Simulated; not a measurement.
# Hg3Se2S: relaxing cell and atoms, part 3 of 3

Aim: for Hg3Se2S, 3 runs in a chain (relaxing cell and atoms).

DFT PBEsol, scalar-relativistic, plane waves, PAW. The steps go on from the part before.

## (4) Relaxing cell and atoms: 2.7 GPa

It takes the final geometry of step 3.

input.yaml

```yaml
crystal:
  lattice:
    - [3.0029382655, 3.0029382655, 0.0]
    - [-9.0213639556, 9.0213639556, 0.0]
    - [0.0, 0.0, 6.0103631668]
  atoms:
    - { symbol: Hg, position: [0.0, 0.0, 0.0136418907] }
    - { symbol: Hg, position: [0.5, 0.1607150187, 0.4928005258] }
    - { symbol: Hg, position: [0.0, 0.3392849813, -0.0071994742] }
    - { symbol: Hg, position: [0.5, 0.5, 0.5136418907] }
    - { symbol: Hg, position: [0.0, 0.6607150187, -0.0071994742] }
    - { symbol: Hg, position: [0.5, 0.8392849813, 0.4928005258] }
    - { symbol: S, position: [0.5, 0.0, 0.2471397963] }
    - { symbol: Se, position: [0.0, 0.1660034099, 0.7518086308] }
    - { symbol: Se, position: [0.5, 0.3339965901, 0.2518086308] }
    - { symbol: S, position: [0.0, 0.5, 0.7471397963] }
    - { symbol: Se, position: [0.5, 0.6660034099, 0.2518086308] }
    - { symbol: Se, position: [0.0, 0.8339965901, 0.7518086308] }
scf:
  occupations: { method: gaussian, width: 0.03 }
output:
  forces: true
  stress: true
  eigenvalues: true
kpoints:
  mp_grid: { grid: [8, 4, 6] }
hamiltonian:
  xc: pbesol
relax:
  f_tol: 0.005
  max_steps: 60
  cell: { stress_tol: 0.03, p_target: 2.7 }
```

Launch:

```
$ dft run input.yaml --threads 8 --pin off --max-ram 16384MiB --backend cpu --events-out ev --progress --plain --runs-dir out
```

The program printed:

```text
Warning: RAYON_NUM_THREADS=8 ignored (pool sized by the plan → 8); use --threads N
[... 8 set-up lines as earlier in the session ...]
Crystal: 12 atoms, lattice volume = 325.649 Å³
Basis set: ecut = 420 eV, 6373 PW (Γ), exchange–correlation on 60×180×90 points (8 copies of the dense FFT grid, shifted against one another)
Bands: 118, of which v1, the nominal top of the filled ones, is band 98 counted from 1 (97 counted from 0)
[... 2 set-up lines as earlier in the session ...]
k-points: 60 of 192 (time reversal used)
[... 13 set-up lines as earlier in the session ...]
SCF iter   1: F=—  HF=-105477.044871 eV  |F-HF|=—  |Δ(HF+E_count)|=         —  Δρ=3.96e-3  dr2=8.63e-2  ethr=1.77e-3  ⟨swp⟩=6.0  Hψ=24714  notcnv=0  defer=48
preconditioner: auto → LDOS  [metal: Δε(μ)=0.024 eV  Ē_g=10.738 eV  σ=0.030 eV  W_gap=0.39  n_scr=84 (ndim 8)  ℏωp=21.4 eV  f_vac=0.172  D(μ)=0.58/eV (n_scr^D=2)  β→1.0]
SCF iter   2: F=—  HF=-105477.056878 eV  |F-HF|=—  |Δ(HF+E_count)|=   1.20e-2  Δρ=3.96e-3  dr2=8.80e-2  ethr=4.40e-5  ⟨swp⟩=3.0  Hψ=13379  notcnv=0  defer=800
SCF iter   3: F=—  HF=-105477.026290 eV  |F-HF|=—  |Δ(HF+E_count)|=   3.06e-2  Δρ=4.54e-4  dr2=1.65e-3  ethr=4.40e-5  ⟨swp⟩=2.0  Hψ=9969  notcnv=0  defer=800
SCF iter   4: F=—  HF=-105477.025942 eV  |F-HF|=—  |Δ(HF+E_count)|=   3.48e-4  Δρ=1.91e-4  dr2=3.60e-4  ethr=8.39e-7  ⟨swp⟩=2.0  Hψ=10135  notcnv=0  defer=800
SCF iter   5: F=—  HF=-105477.025839 eV  |F-HF|=—  |Δ(HF+E_count)|=   1.03e-4  Δρ=3.26e-5  dr2=6.14e-6  ethr=1.84e-7  ⟨swp⟩=2.0  Hψ=9190  notcnv=0  defer=800
SCF iter   6: F=—  HF=-105477.025769 eV  |F-HF|=—  |Δ(HF+E_count)|=   6.94e-5  Δρ=1.17e-5  dr2=9.40e-7  ethr=3.13e-9  ⟨swp⟩=2.0  Hψ=9594  notcnv=0  defer=800
SCF iter   7: F=-105477.025769 eV  HF=-105477.025769 eV  |F-HF|=1.19e-8  |Δ(HF+E_count)|=   1.60e-7  Δρ=2.89e-6  dr2=2.42e-8  ethr=5.10e-11  ⟨swp⟩=8.5  Hψ=36060  notcnv=0
SCF 1 converged in 7 iterations: F = -105477.025769 eV  dr2 = 2.42e-8
relax step   1: F+E_penalty+E_count = -105477.02576909 eV  Δ(F+E_penalty+E_count) = +0.000e0 eV  max|allowed force component| = 1.578e-3 eV/Å  Δτ_max = 0.0000 Å  P = +1.002 GPa  Ω = 325.649 Å³  (7 SCF iters, dr2 threshold 1.00e-7 eV, accepted)
Crystal: 12 atoms, lattice volume = 311.785 Å³
Basis set: ecut = 420 eV, 6037 PW (Γ), exchange–correlation on 60×180×90 points (8 copies of the dense FFT grid, shifted against one another)
[... 2 set-up lines as earlier in the session ...]
iter 1 solved again at ethr=4.48e-6 eV; its pass at ethr=3.10e-3 eV (dr2=8.79e-3 eV) is discarded
SCF iter   1: F=—  HF=-105476.822402 eV  |F-HF|=—  |Δ(HF+E_count)|=         —  Δρ=1.55e-3  dr2=9.91e-3  ethr=4.48e-6  ⟨swp⟩=3.2  Hψ=32571  notcnv=0  defer=1
preconditioner: auto → LDOS  [metal: Δε(μ)=0.026 eV  Ē_g=10.957 eV  σ=0.030 eV  W_gap=0.43  n_scr=84 (ndim 8)  ℏωp=21.9 eV  f_vac=0.149  D(μ)=0.53/eV (n_scr^D=2)  β→1.0]
SCF iter   2: F=—  HF=-105476.824065 eV  |F-HF|=—  |Δ(HF+E_count)|=   1.66e-3  Δρ=1.55e-3  dr2=1.59e-2  ethr=4.48e-6  ⟨swp⟩=2.5  Hψ=13869  notcnv=0  defer=4
SCF iter   3: F=—  HF=-105476.819974 eV  |F-HF|=—  |Δ(HF+E_count)|=   4.09e-3  Δρ=1.45e-4  dr2=7.82e-5  ethr=4.48e-6  ⟨swp⟩=2.0  Hψ=11248  notcnv=0  defer=5
SCF iter   4: F=—  HF=-105476.819977 eV  |F-HF|=—  |Δ(HF+E_count)|=   3.08e-6  Δρ=9.13e-5  dr2=8.32e-5  ethr=3.99e-8  ⟨swp⟩=2.3  Hψ=12125  notcnv=0  defer=5
SCF iter   5: F=-105476.819954 eV  HF=-105476.819954 eV  |F-HF|=5.07e-8  |Δ(HF+E_count)|=   2.31e-5  Δρ=1.24e-5  dr2=4.87e-7  ethr=6.12e-10  ⟨swp⟩=4.8  Hψ=34092  notcnv=0
SCF 2 converged in 5 iterations: F = -105476.819954 eV  dr2 = 4.87e-7
relax step   2: F+E_penalty+E_count = -105476.81995424 eV  Δ(F+E_penalty+E_count) = +2.058e-1 eV  max|allowed force component| = 8.757e-2 eV/Å  Δτ_max = 0.0120 Å  P = +3.877 GPa  Ω = 311.785 Å³  energy of the carried Pulay correction = +2.294e-3 eV  (5 SCF iters, dr2 threshold 1.20e-6 eV, accepted)
Crystal: 12 atoms, lattice volume = 317.327 Å³
Basis set: ecut = 420 eV, 6187 PW (Γ), exchange–correlation on 60×180×90 points (8 copies of the dense FFT grid, shifted against one another)
iter 1 solved again at ethr=1.41e-6 eV; its pass at ethr=3.10e-3 eV (dr2=2.76e-3 eV) is discarded
SCF iter   1: F=—  HF=-105476.934577 eV  |F-HF|=—  |Δ(HF+E_count)|=         —  Δρ=8.69e-4  dr2=2.94e-3  ethr=1.41e-6  ⟨swp⟩=2.3  Hψ=29110  notcnv=0  defer=1
preconditioner: auto → LDOS  [metal: Δε(μ)=0.025 eV  Ē_g=10.883 eV  σ=0.030 eV  W_gap=0.41  n_scr=84 (ndim 8)  ℏωp=21.7 eV  f_vac=0.158  D(μ)=0.56/eV (n_scr^D=2)  β→1.0]
SCF iter   2: F=—  HF=-105476.935027 eV  |F-HF|=—  |Δ(HF+E_count)|=   4.50e-4  Δρ=7.82e-4  dr2=4.75e-3  ethr=1.41e-6  ⟨swp⟩=2.2  Hψ=11532  notcnv=0  defer=1
SCF iter   3: F=—  HF=-105476.933852 eV  |F-HF|=—  |Δ(HF+E_count)|=   1.17e-3  Δρ=9.31e-5  dr2=2.55e-5  ethr=1.41e-6  ⟨swp⟩=2.0  Hψ=10179  notcnv=0  defer=1
SCF iter   4: F=—  HF=-105476.933797 eV  |F-HF|=—  |Δ(HF+E_count)|=   5.51e-5  Δρ=5.13e-5  dr2=2.52e-5  ethr=1.30e-8  ⟨swp⟩=2.1  Hψ=12221  notcnv=0  defer=1
SCF iter   5: F=-105476.933790 eV  HF=-105476.933790 eV  |F-HF|=2.87e-8  |Δ(HF+E_count)|=   6.97e-6  Δρ=7.65e-6  dr2=1.57e-7  ethr=6.12e-10  ⟨swp⟩=4.8  Hψ=33690  notcnv=0
SCF 3 converged in 5 iterations: F = -105476.933790 eV  dr2 = 1.57e-7
relax step   3: F+E_penalty+E_count = -105476.93379025 eV  Δ(F+E_penalty+E_count) = -1.138e-1 eV  max|allowed force component| = 1.563e-2 eV/Å  Δτ_max = 0.0111 Å  P = +2.633 GPa  Ω = 317.327 Å³  energy of the carried Pulay correction = +1.365e-3 eV  (5 SCF iters, dr2 threshold 1.20e-6 eV, accepted)
[... 10 lines left out ...]
relax step   4: F+E_penalty+E_count = -105476.92797319 eV  Δ(F+E_penalty+E_count) = +5.817e-3 eV  max|allowed force component| = 6.224e-3 eV/Å  Δτ_max = 0.0029 Å  P = +2.705 GPa  Ω = 316.970 Å³  energy of the carried Pulay correction = +1.424e-3 eV  (5 SCF iters, dr2 threshold 1.53e-8 eV, accepted)
[... 9 lines left out ...]
relax step   5: F+E_penalty+E_count = -105476.92839330 eV  Δ(F+E_penalty+E_count) = -4.201e-4 eV  max|allowed force component| = 1.770e-3 eV/Å  Δτ_max = 0.0021 Å  P = +2.700 GPa  Ω = 316.994 Å³  energy of the carried Pulay correction = +1.420e-3 eV  (6 SCF iters, dr2 threshold 2.42e-9 eV, accepted)
Basis set: ecut = 420 eV, 6159 PW (Γ), exchange–correlation on 60×180×80 points (8 copies of the dense FFT grid, shifted against one another)
[... 1 set-up line as earlier in the session ...]
iter 1 solved again at ethr=1.07e-7 eV; its pass at ethr=3.10e-3 eV (dr2=2.11e-4 eV) is discarded
SCF iter   1: F=—  HF=-105476.926918 eV  |F-HF|=—  |Δ(HF+E_count)|=         —  Δρ=4.76e-5  dr2=1.24e-6  ethr=1.07e-7  ⟨swp⟩=3.1  Hψ=43812  notcnv=0
SCF iter   2: F=—  HF=-105476.926890 eV  |F-HF|=—  |Δ(HF+E_count)|=   2.82e-5  Δρ=1.50e-5  dr2=5.09e-7  ethr=6.35e-10  ⟨swp⟩=2.0  Hψ=12961  notcnv=0
SCF iter   3: F=—  HF=-105476.926890 eV  |F-HF|=—  |Δ(HF+E_count)|=   2.39e-7  Δρ=5.25e-6  dr2=8.80e-8  ethr=2.60e-10  ⟨swp⟩=2.0  Hψ=12961  notcnv=0
SCF iter   4: F=—  HF=-105476.926890 eV  |F-HF|=—  |Δ(HF+E_count)|=   3.11e-8  Δρ=9.39e-7  dr2=2.51e-9  ethr=4.49e-11  ⟨swp⟩=2.2  Hψ=10500  notcnv=0
SCF iter   5: F=—  HF=-105476.926890 eV  |F-HF|=—  |Δ(HF+E_count)|=  8.88e-10  Δρ=2.45e-7  dr2=3.17e-10  ethr=1.28e-12  ⟨swp⟩=2.0  Hψ=11530  notcnv=0
SCF iter   6: F=-105476.926890 eV  HF=-105476.926890 eV  |F-HF|=2.91e-11  |Δ(HF+E_count)|=  1.46e-11  Δρ=5.31e-8  dr2=9.93e-12  ethr=1.00e-12  ⟨swp⟩=4.5  Hψ=22385  notcnv=0
SCF 6 converged in 6 iterations: F = -105476.926890 eV  dr2 = 9.93e-12
relax step   6: F+E_penalty+E_count = -105476.92688956 eV  Δ(F+E_penalty+E_count) = +1.504e-3 eV  max|allowed force component| = 1.766e-3 eV/Å  Δτ_max = 0.0000 Å  P = +2.702 GPa  Ω = 316.994 Å³  stress off target by 1.55e-2 GPa  SCF on the basis re-selected at this cell (its energy is not comparable with the rows above)  (6 SCF iters)
basis re-selected at this cell: Δ(F+E_penalty+E_count) = +1.504e-3 eV, ΔP = +0.002 GPa vs the last step (what re-selecting the basis moved, of the pressure what is left beyond the Pulay correction that the steps carried, after the strain that the cell walked since its last selection, with what the two solves' SCF thresholds leave and, on support functions, any second-order correction that the steps lacked; it is no measure of the basis error at this ecutwfc). The dense FFT grid was sized anew with the basis: this SCF ran on 30×90×40 points, the steps before it on 30×90×45, so part of this shift can come from that change (see relax.cell in the input reference). This SCF's stress stands 1.55e-2 GPa from its target on what of the cell is left free (relax.cell.stress_tol is 3.00e-2 GPa) and its largest allowed force component is 1.77e-3 eV/Å (relax.f_tol is 5.00e-3 eV/Å): within both
SCF converged after 6 iterations
Free energy (F): -105476.926890 eV
Harris-Foulkes:  -105476.926890 eV  (|F-HF|=2.91e-11)
Internal energy: -105476.926649 eV  (E = F + TS)
E sigma→0 (E₀):  -105476.926769 eV
Entropy (-TS):   -0.000241 eV (-0.020 meV/atom)
Fermi energy:    9.012177 eV
--- Per-component energies (eV) ---
  E_band       = -4437.548298
  E_kinetic    = 4309.853411
  E_local      = -30010.234811  (includes V_loc(G=0)·N_el)
  E_nonlocal   = -1852.404926
  E_hartree    = 13522.314276
  E_xc         = -1917.342661
  E_vxc        = -2134.949849  (∫ρ·V_xc dr)
  E_paw        = -67442.015439  (= ΣΔE_a)
  E_vpaw       = -1794.443497  (= ΣTr[D̂ρ^β])
  E_aug_tail   = 0.003048  (compensation charges beyond the density's cutoff)
  E_ewald      = -22093.229154
  E_core_change = 6.129608  (= ΣΔE_core)
  E_smearing   = -0.000241  (= −TS)
  E_closure    = 0.000000  (closes the sum)
  Σ components = -105476.926890   (vs F -105476.926890, Δ=0.00e0)
--- Forces (eV/Å), atoms counted from 1 ---
  atom   1  Hg    -0.00000000    -0.00000000    -0.00128847
  atom   2  Hg     0.00075551    -0.00075551     0.00041356
  atom   3  Hg    -0.00075551     0.00075551     0.00041356
  atom   4  Hg     0.00000000    -0.00000000    -0.00128847
  atom   5  Hg     0.00075551    -0.00075551     0.00041356
  atom   6  Hg    -0.00075551     0.00075551     0.00041356
  atom   7  S      0.00000000     0.00000000     0.00176661
  atom   8  Se     0.00048845    -0.00048845    -0.00065191
  atom   9  Se    -0.00048845     0.00048845    -0.00065191
  atom  10  S      0.00000000     0.00000000     0.00176661
  atom  11  Se     0.00048845    -0.00048845    -0.00065191
  atom  12  Se    -0.00048845     0.00048845    -0.00065191
  max |Σ_I F_I| component: 2.90e-6 eV/Å
--- Stress (GPa, compression-positive) ---
        2.701556       0.013964      -0.000000
        0.013964       2.701556       0.000000
        0.000000      -0.000000       2.703305
  P = ⅓ Tr σ = 2.7021 GPa (27.021 kbar)
--- Band table (eV; the first three rows and the last of 60) ---
  k-point 0: bands = ["-105.5708", "-105.5708", "-105.5521", "-105.5521", "-105.5521", "-105.5521", "-53.9882", "-53.9882", "-53.9864", "-53.9864", "-53.9834", "-53.9834", "-53.9681", "-53.9681", "-53.9678", "-53.9678", "-53.9667", "-53.9667", "-53.9666", "-53.9666", "-53.9655", "-53.9655", "-53.9654", "-53.9653", "-38.5562", "-38.5562", "-38.5561", "-38.5561", "-38.5538", "-38.5537", "-38.5537", "-38.5537", "-38.5530", "-38.5530", "-38.5530", "-38.5530", "-38.5496", "-38.5496", "-38.5495", "-38.5495", "-38.5478", "-38.5478", "-38.5478", "-38.5477", "-4.6203", "-4.3287", "-4.3012", "-3.9539", "-3.9395", "-3.8994", "1.6511", "1.6534", "1.6653", "1.7083", "1.7088", "1.7757", "1.8673", "1.8919", "1.9040", "1.9211", "1.9314", "1.9532", "2.0886", "2.1198", "2.2658", "2.2738", "2.4126", "2.4528", "2.4844", "2.5048", "2.5217", "2.5290", "2.5632", "2.5668", "2.5689", "2.5827", "2.6703", "2.9328", "2.9366", "2.9618", "3.7044", "3.8008", "3.8272", "5.6584", "5.8046", "5.8915", "5.9141", "6.5228", "6.5587", "7.0926", "7.4611", "7.5046", "7.5695", "8.1486", "8.4459", "8.6728", "8.9773", "8.9776", "9.0162", "10.7735", "10.7737", "11.8624", "11.8633", "11.9526", "12.1387", "13.7677", "13.9486", "14.0389", "14.1101", "14.5367", "14.5468", "14.5516", "15.0815", "15.0869", "15.2033", "15.2228", "16.2663", "16.4883"]
  k-point 1: bands = ["-105.5708", "-105.5708", "-105.5521", "-105.5521", "-105.5521", "-105.5521", "-53.9882", "-53.9882", "-53.9864", "-53.9864", "-53.9834", "-53.9834", "-53.9681", "-53.9681", "-53.9678", "-53.9678", "-53.9667", "-53.9667", "-53.9667", "-53.9666", "-53.9655", "-53.9655", "-53.9654", "-53.9653", "-38.5562", "-38.5562", "-38.5561", "-38.5561", "-38.5538", "-38.5537", "-38.5537", "-38.5537", "-38.5530", "-38.5530", "-38.5530", "-38.5530", "-38.5496", "-38.5496", "-38.5495", "-38.5495", "-38.5478", "-38.5478", "-38.5478", "-38.5477", "-4.5750", "-4.3036", "-4.2766", "-3.9786", "-3.9632", "-3.9501", "1.6454", "1.6797", "1.6938", "1.7042", "1.7176", "1.8030", "1.8761", "1.9029", "1.9078", "1.9190", "1.9442", "1.9682", "2.0501", "2.0829", "2.2164", "2.2244", "2.3993", "2.4340", "2.5060", "2.5161", "2.5202", "2.5354", "2.5583", "2.5775", "2.5790", "2.5837", "2.6613", "2.7255", "2.9572", "2.9900", "3.5818", "3.6743", "4.2365", "5.3181", "5.4464", "6.2359", "6.2596", "6.6651", "6.6931", "7.1665", "7.5645", "7.5742", "7.8020", "7.9045", "8.3542", "8.5862", "8.7759", "8.8183", "9.6037", "10.4848", "10.5111", "11.6923", "11.8676", "11.9454", "11.9936", "13.8757", "14.0485", "14.0777", "14.3094", "14.3795", "14.7707", "14.7869", "15.1685", "15.2142", "15.2145", "15.2314", "16.1035", "16.1890"]
  k-point 2: bands = ["-105.5708", "-105.5708", "-105.5521", "-105.5521", "-105.5521", "-105.5521", "-53.9882", "-53.9882", "-53.9864", "-53.9864", "-53.9834", "-53.9834", "-53.9681", "-53.9681", "-53.9678", "-53.9678", "-53.9667", "-53.9667", "-53.9667", "-53.9667", "-53.9655", "-53.9654", "-53.9654", "-53.9654", "-38.5562", "-38.5562", "-38.5561", "-38.5561", "-38.5537", "-38.5537", "-38.5537", "-38.5537", "-38.5530", "-38.5530", "-38.5530", "-38.5530", "-38.5496", "-38.5496", "-38.5496", "-38.5495", "-38.5478", "-38.5478", "-38.5478", "-38.5478", "-4.4489", "-4.2356", "-4.2096", "-4.0866", "-4.0464", "-4.0285", "1.6393", "1.6837", "1.7462", "1.7464", "1.7711", "1.8353", "1.8666", "1.8796", "1.9106", "1.9270", "1.9789", "2.0085", "2.0370", "2.1045", "2.1066", "2.1139", "2.3875", "2.4021", "2.4823", "2.5109", "2.5486", "2.5531", "2.5564", "2.5635", "2.5661", "2.5981", "2.6053", "2.6369", "2.7818", "2.8191", "3.6795", "3.7686", "4.6937", "4.7956", "5.0202", "6.7121", "6.9818", "7.0180", "7.0465", "7.0821", "7.3617", "7.7709", "8.1198", "8.1621", "8.2352", "8.2787", "8.3394", "8.3555", "10.1500", "10.2489", "10.5065", "11.1844", "11.3962", "11.7783", "12.1509", "13.2421", "14.2443", "14.2885", "14.8217", "14.9597", "15.1952", "15.2793", "15.3085", "15.3638", "15.4061", "15.4226", "15.8446", "15.8547"]
  k-point 59: bands = ["-105.5708", "-105.5708", "-105.5521", "-105.5521", "-105.5521", "-105.5521", "-53.9882", "-53.9882", "-53.9864", "-53.9864", "-53.9837", "-53.9837", "-53.9681", "-53.9681", "-53.9678", "-53.9678", "-53.9670", "-53.9670", "-53.9670", "-53.9670", "-53.9654", "-53.9654", "-53.9654", "-53.9654", "-38.5562", "-38.5562", "-38.5561", "-38.5561", "-38.5537", "-38.5537", "-38.5536", "-38.5536", "-38.5531", "-38.5531", "-38.5531", "-38.5531", "-38.5495", "-38.5495", "-38.5495", "-38.5495", "-38.5478", "-38.5478", "-38.5478", "-38.5478", "-4.0469", "-4.0469", "-4.0258", "-4.0258", "-3.8982", "-3.8982", "1.8231", "1.8231", "1.9050", "1.9050", "1.9212", "1.9212", "1.9319", "1.9319", "2.0224", "2.0224", "2.1383", "2.1383", "2.4218", "2.4218", "2.4630", "2.4630", "2.4926", "2.4926", "2.5126", "2.5126", "2.5741", "2.5741", "2.5819", "2.5819", "2.8794", "2.8794", "2.9687", "2.9687", "3.2399", "3.2399", "3.3651", "3.3651", "3.4708", "3.4708", "3.6177", "3.6177", "6.0305", "6.0305", "6.4506", "6.4506", "7.0170", "7.0170", "7.1579", "7.1579", "7.6529", "7.6529", "7.7769", "7.7769", "11.0674", "11.0674", "11.1188", "11.1188", "12.7040", "12.7040", "14.0349", "14.0349", "14.4735", "14.4735", "14.6499", "14.6499", "15.2207", "15.2207", "15.3981", "15.3981", "15.5278", "15.5278", "16.0686", "16.0686"]
--- Relaxed structure (5 steps of the walk, 5 accepted, 1 SCFs on fresh bases) ---
  F+E_penalty+E_count = -105476.92688956 eV   max|allowed force component| = 1.766e-3 eV/Å   (the final SCF, on the basis selected at the relaxed cell)
  cell:  # Å, volume = 316.9944 Å³
    - [2.975259765219184, 2.975259765219184, -1.3450045894106974e-33]
    - [-8.946257077865114, 8.946257077865114, -4.040634488703325e-33]
    - [0.0, -2.692018725874474e-33, 5.9546376305412485]
  atoms:
    - { symbol: Hg, position: [4.813961423235068e-20, -1.2018162417806945e-20, 0.013576127771319653] }
    - { symbol: Hg, position: [0.4999999999999999, 0.16048422596708198, 0.4927057417270734] }
    - { symbol: Hg, position: [-3.2999269663159266e-36, 0.33951577403291805, -0.00729425827292658] }
    - { symbol: Hg, position: [0.5000000000000002, 0.5000000000000001, 0.5135761277713197] }
    - { symbol: Hg, position: [-3.2999269663159266e-36, 0.660484225967082, -0.00729425827292658] }
    - { symbol: Hg, position: [0.49999999999999956, 0.839515774032918, 0.4927057417270734] }
    - { symbol: S, position: [0.5, 3.7115592965799126e-35, 0.24668894987837017] }
    - { symbol: Se, position: [3.402784283879518e-34, 0.16611396049599894, 0.7521617195480816] }
    - { symbol: Se, position: [0.5000000000000001, 0.33388603950400114, 0.25216171954808164] }
    - { symbol: S, position: [3.378025439953539e-34, 0.5000000000000001, 0.7466889498783702] }
    - { symbol: Se, position: [0.4999999999999998, 0.6661139604959989, 0.25216171954808164] }
    - { symbol: Se, position: [3.402784283879518e-34, 0.8338860395040013, 0.7521617195480816] }
```

Run time: 6.6 min. Hardware: 8 threads of Arm Neoverse N1, shared host; peak memory 2.8 GiB.

Relaxation path:

```
step  E - E(step 1) (eV/cell)  largest force component (eV/Å)  pressure (GPa)  volume (Å³)
   1                   0.0000                          0.0016            1.00       325.65
   2                   0.2058                          0.0876            3.88       311.78
   3                   0.0920                          0.0156            2.63       317.33
   4                   0.0978                          0.0062            2.70       316.97
   5                   0.0974                          0.0018            2.70       316.99
   6                   0.0989                          0.0018            2.70       316.99
```

Step 1 is the start. Step 6 repeats the geometry before it on a plane-wave basis chosen anew for that cell, so its energy need not be comparable with the rows above.

«Before» is this run's own start.

|  | before | after | change |
| --- | --- | --- | --- |
| a (Å) | 4.247 | 4.208 | -0.9 % |
| b (Å) | 12.758 | 12.652 | -0.8 % |
| c (Å) | 6.010 | 5.955 | -0.9 % |
| volume (Å³/atom) | 27.14 | 26.42 | -2.7 % |
| shortest distance (Å) | 2.527 | 2.504 | -0.9 % |
| space group (0.01 Å) | Imm2 | Imm2 | same |

Forces and stress were held to the start's 8 operations: a distortion of lower symmetry was not tested.

## (5) The runs side by side

This closing draws on all 3 parts.

| step | volume (Å³/atom) | pressure (GPa) | energy above the lowest (meV/atom) | gap on the mesh (eV) | time |
| --- | --- | --- | --- | --- | --- |
| 2 | 27.63 | 0.0 | 0.0 | 0.02 | 7.6 min |
| 3 | 27.14 | 1.0 | 1.5 | 0.02 | 6.2 min |
| 4 | 26.42 | 2.7 | 9.7 | 0.03 | 6.6 min |

| quantity | value |
| --- | --- |
| relaxed cell, step 2 | a = 4.272 Å, b = 12.830 Å, c = 6.049 Å, α = 90.00°, β = 90.00°, γ = 90.00° |

What this shows: These runs have no spin-orbit coupling; with Hg it would split and shift bands.
